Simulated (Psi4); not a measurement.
# CsBr (SMILES [Br][Cs]): FNO-CCSD(T)/def2-TZVP (core potential, occ tolerance 0.0003, sweep point 2)

Aim: the energy change on altering one bond length of CsBr at FNO-CCSD(T)/def2-TZVP (core potential, occ tolerance 0.0003, sweep point 2), from 2 runs. 

Program for the calculation: Psi4 1.11.

### 1 The molecule

The species is CsBr (2 atoms), meant as a singlet with charge 0. As SMILES, `[Br][Cs]`. Geometry: the measured bond length.

Bond lengths: Br1–Cs2 3.072 Å.

### 2 The energy at FNO-CCSD(T)/def2-TZVP (core potential, occ tolerance 0.0003, sweep point 2)

job.inp

```
memory 1600 mb

molecule molecule1 {
  0 1
  Br     0.00000000     0.00000000     0.00000000
  Cs     0.00000000     0.00000000     5.80571298
  units au
  symmetry c1
}

set {
  basis def2-TZVP
  puream true
  scf_type pk
  num_frozen_docc 9
  occ_tolerance 0.0003
}

e, wfn = energy('fno-ccsd(t)', return_wfn=True)
```

Run with:

```sh
$ psi4 -i job.inp -o job.out -n 1
```

job.out:

```text
Psi4 1.11 release

   => Loading Basis Set <=

    Name: DEF2-TZVP
    Role: ORBITAL
    Keyword: BASIS

    !!!  WARNING: ECP capability is in beta. Please check occupations closely.  !!!

         ---------------------------------------------------------
                                   SCF
                              RHF Reference
                        1 Threads,   1525 MiB Core
         ---------------------------------------------------------

  ==> Geometry <==

    Molecular point group: c1
    Full point group: C_inf_v

    Geometry (in Bohr), charge = 0, multiplicity = 1:

       Center              X                  Y                   Z               Mass
    ------------   -----------------  -----------------  -----------------  -----------------
         BR           0.000000000000     0.000000000000    -3.642701837985    78.918337600000
         CS           0.000000000000     0.000000000000     2.163011142015   132.905451961000

  Running in c1 symmetry.

  Rotational constants: A = ************  B =      0.03607  C =      0.03607 [cm^-1]
  Rotational constants: A = ************  B =   1081.32892  C =   1081.32892 [MHz]
  Nuclear repulsion =   54.256901966242225

  Charge       = 0
  Multiplicity = 1
  Electrons    = 44
  Nalpha       = 22
  Nbeta        = 22

  ==> Algorithm <==

  SCF Algorithm Type is PK.
  DIIS enabled.
  MOM disabled.
  Fractional occupation disabled.
  Guess Type is SAD.
  Energy threshold   = 1.00e-08
  Density threshold  = 1.00e-08
  Integral threshold = 1.00e-12

  ==> Primary Basis <==

  Basis Set: DEF2-TZVP
    Blend: DEF2-TZVP
    Number of shells: 27
    Number of basis functions: 77
    Number of Cartesian functions: 87
    Spherical Harmonics?: true
    Max angular momentum: 3

  Core potential: DEF2-TZVP
    Number of shells: 4
    Number of ECP primitives: 10
    Number of ECP core electrons: 46
    Max angular momentum: 3

  ==> Integral Setup <==

  Using in-core PK algorithm.
   Calculation information:
      Number of atoms:                   2
      Number of AO shells:              27
      Number of primitives:             55
      Number of atomic orbitals:        87
      Number of basis functions:        77

      Integral cutoff                 1.00e-12
      Number of threads:                 1

  Performing in-core PK
  Using 9021012 doubles for integral storage.
  We computed 68976 shell quartets total.
  Whereas there are 71631 unique shell quartets.

  ==> DiskJK: Disk-Based J/K Matrices <==

    J tasked:                  Yes
    K tasked:                  Yes
    wK tasked:                  No
    Memory [MiB]:             1144
    Schwarz Cutoff:          1E-12

  Minimum eigenvalue in the overlap matrix is 1.8053628949E-02.
  Reciprocal condition number of the overlap matrix is 5.1645081944E-03.
    Using symmetric orthogonalization.

  ==> Pre-Iterations <==

  SCF Guess: Superposition of Atomic Densities via on-the-fly atomic UHF (no occupation information).

   -------------------------
    Irrep   Nso     Nmo
   -------------------------
     A         77      77
   -------------------------
    Total      77      77
   -------------------------

  ==> Iterations <==

                        Total Energy        Delta E     RMS |[F,P]|

   @RHF iter SAD: -2589.88607068435931   -2.58989e+03   0.00000e+00
   @RHF iter   1: -2592.06773207469632   -2.18166e+00   1.66107e-02 ADIIS/DIIS
   @RHF iter   2: -2592.27921597312616   -2.11484e-01   9.99888e-03 ADIIS/DIIS
   @RHF iter   3: -2592.36620391790029   -8.69879e-02   4.49408e-04 ADIIS/DIIS
   @RHF iter   4: -2592.36649979917047   -2.95881e-04   4.84375e-05 DIIS
   @RHF iter   5: -2592.36652010318312   -2.03040e-05   1.05618e-05 DIIS
   @RHF iter   6: -2592.36652208129817   -1.97812e-06   3.59147e-06 DIIS
   @RHF iter   7: -2592.36652225455100   -1.73253e-07   7.79937e-07 DIIS
   @RHF iter   8: -2592.36652226387741   -9.32641e-09   1.65671e-07 DIIS
   @RHF iter   9: -2592.36652226410661   -2.29193e-10   2.21929e-08 DIIS
   @RHF iter  10: -2592.36652226410888   -2.27374e-12   5.11958e-09 DIIS
  Energy and wave function converged.

  ==> Post-Iterations <==

    Orbital Energies [Eh]
    ---------------------

    Doubly Occupied:

       1A   -489.881461     2A    -65.024650     3A    -58.379024
       4A    -58.379024     5A    -58.378957     6A     -9.698054
       7A     -7.306017     8A     -7.305948     9A     -7.305948
      10A     -3.046748    11A     -3.046748    12A     -3.046680
      13A     -3.046660    14A     -3.046660    15A     -1.311798
      16A     -0.864528    17A     -0.678777    18A     -0.678777
      19A     -0.670214    20A     -0.312633    21A     -0.308901
      22A     -0.308901

    Virtual:

      23A     -0.007925    24A      0.019864    25A      0.019864
      26A      0.030187    27A      0.042281    28A      0.042281
      29A      0.065111    30A      0.065111    31A      0.068554
      32A      0.091887    33A      0.129956    34A      0.129956
      35A      0.143523    36A      0.143523    37A      0.161220
      38A      0.370710    39A      0.370710    40A      0.430583
      41A      0.481462    42A      0.481937    43A      0.481937
      44A      0.490936    45A      0.490936    46A      0.495656
      47A      0.498409    48A      0.498409    49A      0.560712
      50A      0.560712    51A      0.599824    52A      0.610882
      53A      0.610882    54A      0.766210    55A      1.119046
      56A      1.711354    57A      1.711354    58A      1.743686
      59A      1.743686    60A      1.790862    61A      1.929817
      62A      1.929817    63A      1.930070    64A      1.930070
      65A      1.933988    66A      1.933988    67A      1.971691
      68A      2.035999    69A      2.035999    70A      2.052136
      71A      4.558808    72A      4.558808    73A      4.592455
      74A      4.592455    75A      4.640147    76A      7.937437
      77A     20.075099

    Final Occupation by Irrep:
              A
    DOCC [    22 ]
    NA   [    22 ]
    NB   [    22 ]

  @RHF Final Energy: -2592.36652226410888

   => Energetics <=

    Nuclear Repulsion Energy =             54.2569019662422249
    One-Electron Energy =               -3729.1926335861357984
    Two-Electron Energy =                1082.5692093557843236
    Total Energy =                      -2592.3665222641093351

Computation Completed

Properties will be evaluated at   0.000000,   0.000000,   0.000000 [a0]

Properties computed using the SCF density matrix

 Multipole Moments:

 ------------------------------------------------------------------------------------
     Multipole            Electronic (a.u.)      Nuclear  (a.u.)        Total (a.u.)
 ------------------------------------------------------------------------------------

 L = 1.  Multiply by 2.5417464519 to convert [e a0] to [Debye]
 Dipole X            :          0.0000000            0.0000000            0.0000000
 Dipole Y            :         -0.0000000            0.0000000           -0.0000000
 Dipole Z            :        112.5213501         -108.0274641            4.4938861
 Magnitude           :                                                    4.4938861

 ------------------------------------------------------------------------------------

	total time  =          4 seconds =       0.07 minutes
 MINTS: Wrapper to libmints.

   Calculation information:
      Number of threads:                 1
      Number of atoms:                   2
      Number of AO shells:              27
      Number of SO shells:              27
      Number of primitives:             55
      Number of atomic orbitals:        87
      Number of basis functions:        77

      Number of irreps:                  1
      Integral cutoff                 1.00e-12
      Number of functions per irrep: [  77 ]

 OEINTS: Overlap, kinetic, potential, dipole, and quadrupole integrals
         stored in file 35.

      Computing two-electron integrals...done
      Computed 901779 non-zero two-electron integrals.
        Stored in file 33.

        *******************************************************
        *                                                     *
        *               Frozen Natural Orbitals               *
        *                                                     *
        *******************************************************

        ==> Transform (OV|OV) integrals <==

	Presorting SO-basis two-electron integrals.
	Sorting File: SO Ints (nn|nn) nbuckets = 1
	Constructing frozen core operators
	Starting first half-transformation.
	Sorting half-transformed integrals.
	First half integral transformation complete.
	Starting second half-transformation.
	Two-electron integral transformation complete.

        ==> Build MP2 amplitudes, OPDM, and NOs <==

        OS MP2 correlation energy:            -0.266358579239
        SS MP2 correlation energy:            -0.116498973988
        MP2 correlation energy:               -0.382857553227
      * MP2 total energy:                  -2592.749379817336

        Cutoff for significant NO occupancy: 3.000e-04

        No. virtuals per irrep (original):  [  55 ]
        No. virtuals per irrep (truncated): [  39 ]

        Retaining 39 of 55 virtual orbitals.

	total time  =          1 seconds =       0.02 minutes

        ==> Transform all two-electron integrals <==

	Presorting SO-basis two-electron integrals.
	Sorting File: SO Ints (nn|nn) nbuckets = 1
	Constructing frozen core operators
	Starting first half-transformation.
	Sorting half-transformed integrals.
	First half integral transformation complete.
	Starting second half-transformation.
	Two-electron integral transformation complete.

	total time  =          2 seconds =       0.03 minutes

        **********************************************************
        *                                                        *
        *                   CCSD Integral Sort                   *
        *                                                        *
        **********************************************************

        CC integral sort will use                     27.85 mb

        Number of (ab|cd) temporary files:                2
        Number of (ab|ci) temporary files:                3
        Starting temporary file number:                 270

        Initial sort........done.

        Sort (IJ|KL)........done.
        Sort (IJ|KA) 1/2....done.
        Sort (IJ|KA) 2/2....done.
        Sort (IA|JB)........done.
        Sort (IJ|AB)........done.
        Sort (IA|BC) 1/3....done.
        Sort (IA|BC) 2/3....done.
        Sort (IA|BC) 3/3....done.
        Sort (AB|CD) 1/2....done.
        Sort (AB|CD) 2/2....done.

	total time  =          0 seconds =       0.00 minutes

        *****************************************************
        *                                                   *
        *                       CCSD                        *
        *                                                   *
        *****************************************************

  ==> Input parameters <==

        Freeze core orbitals?                 yes
        Use frozen natural orbitals?          yes
        r_convergence:                  1.000e-07
        e_convergence:                  1.000e-06
        Number of DIIS vectors:                 8
        Number of frozen core orbitals:         9
        Number of active occupied orbitals:    13
        Number of active virtual orbitals:     39
        Number of frozen virtual orbitals:     16

  ==> Memory <==

        available memory =                           1525.88 mb
        minimum memory requirements for CCSD =          5.92 mb
        (T) algorithm:                                  4.66 mb (low-memory)
        memory requirements for CCSD(T) =               4.66 mb

  ==> Define tiling <==

        v(ab,cd) diagrams will be evaluated in   1 blocks.
        v(ab,ci) diagrams will be evaluated in   1 blocks over ov2.
        v(ab,ci) diagrams will be evaluated in   1 blocks over ov.

  Allocate cpu memory (    11.81 mb).....done.
  Initialize cpu memory..................done.

  ==> MP4(SDQ) <==

        1st-order doubles amplitudes...............done.
        MP2 energy.................................done.
        MP3 energy.................................done.
        2nd-order singles and doubles amplitudes...done.
        MP4(SD)....................................done.
        MP4(Q).....................................done.

  Begin singles and doubles coupled cluster iterations

   Iter  DIIS          Energy       d(Energy)          |d(T)|     time
      0   0 1   -0.3911407019   -0.3911407019    0.0084299470        1
      1   1 1   -0.3913502200   -0.0002095181    0.0024776729        0
      2   2 1   -0.3916637736   -0.0003135536    0.0008556716        0
      3   3 1   -0.3916434621    0.0000203115    0.0001829120        0
      4   4 1   -0.3916400892    0.0000033729    0.0000427761        1
      5   5 1   -0.3916400321    0.0000000570    0.0000098637        0
      6   6 1   -0.3916399902    0.0000000419    0.0000024581        0
      7   7 1   -0.3916400527   -0.0000000625    0.0000004808        1
      8   8 1   -0.3916400522    0.0000000005    0.0000001282        0
      9   8 2   -0.3916400482    0.0000000040    0.0000000301        0

  CCSD iterations converged!

        T1 diagnostic:                         0.004521928289
        D1 diagnostic:                         0.011625767116

        OS MP2 FNO correction:                -0.001281900978
        SS MP2 FNO correction:                -0.000364815998
        MP2 FNO correction:                   -0.001646716976

        OS MP2 correlation energy:            -0.266358579239
        SS MP2 correlation energy:            -0.116498973988
        MP2 correlation energy:               -0.382857553227
      * MP2 total energy:                  -2592.749379817336

        OS MP2.5 correlation energy:          -0.273977192385
        SS MP2.5 correlation energy:          -0.113507264227
        MP2.5 correlation energy:             -0.387484456612
      * MP2.5 total energy:                -2592.754006720721

        OS MP3 correlation energy:            -0.281595805531
        SS MP3 correlation energy:            -0.110515554466
        MP3 correlation energy:               -0.392111359997
      * MP3 total energy:                  -2592.758633624106

        OS MP4(SDQ) correlation energy:       -0.284821041687
        SS MP4(SDQ) correlation energy:       -0.106407872612
        MP4(SDQ) correlation energy:          -0.394499856884
      * MP4(SDQ) total energy:             -2592.761022120992

        OS CCSD correlation energy:           -0.284453496164
        SS CCSD correlation energy:           -0.108833268984
        CCSD correlation energy:              -0.393286765148
      * CCSD total energy:                 -2592.759809029256

  Total time for CCSD iterations:        1.83 s (user)
                                         0.56 s (system)
                                            3 s (total)

  Time per iteration:                    0.18 s (user)
                                         0.06 s (system)
                                         0.33 s (total)

	total time  =          3 seconds =       0.05 minutes

        ==> Resort (ov|vv) integrals for low-memory (T) computation <==

        *******************************************************
        *                                                     *
        *                      CCSD(T)                        *
        *                                                     *
        *******************************************************

        Using low-memory algorithm.

        num_threads:                      1
        available memory:        1525.88 mb
        memory requirements:        4.66 mb

        Number of abc combinations: 10660

        Computing (T) correction...

        % complete  total time
              10.0         1 s
              20.0         1 s
              30.0         1 s
              40.0         1 s
              50.0         2 s
              60.0         2 s
              70.0         2 s
              80.0         2 s
              90.0         3 s

        (T) energy                            -0.010128430695

        CCSD(T) correlation energy            -0.403415195843
      * CCSD(T) total energy               -2592.769937459952

	total time  =          3 seconds =       0.05 minutes

    Psi4 run time: 0:00:12.39
```

Wall time 14 s (1 thread of AMD EPYC 7R43 (Zen 3), shared host); peak memory 0.38 GiB.

(Part 1 of 2 ends here.)
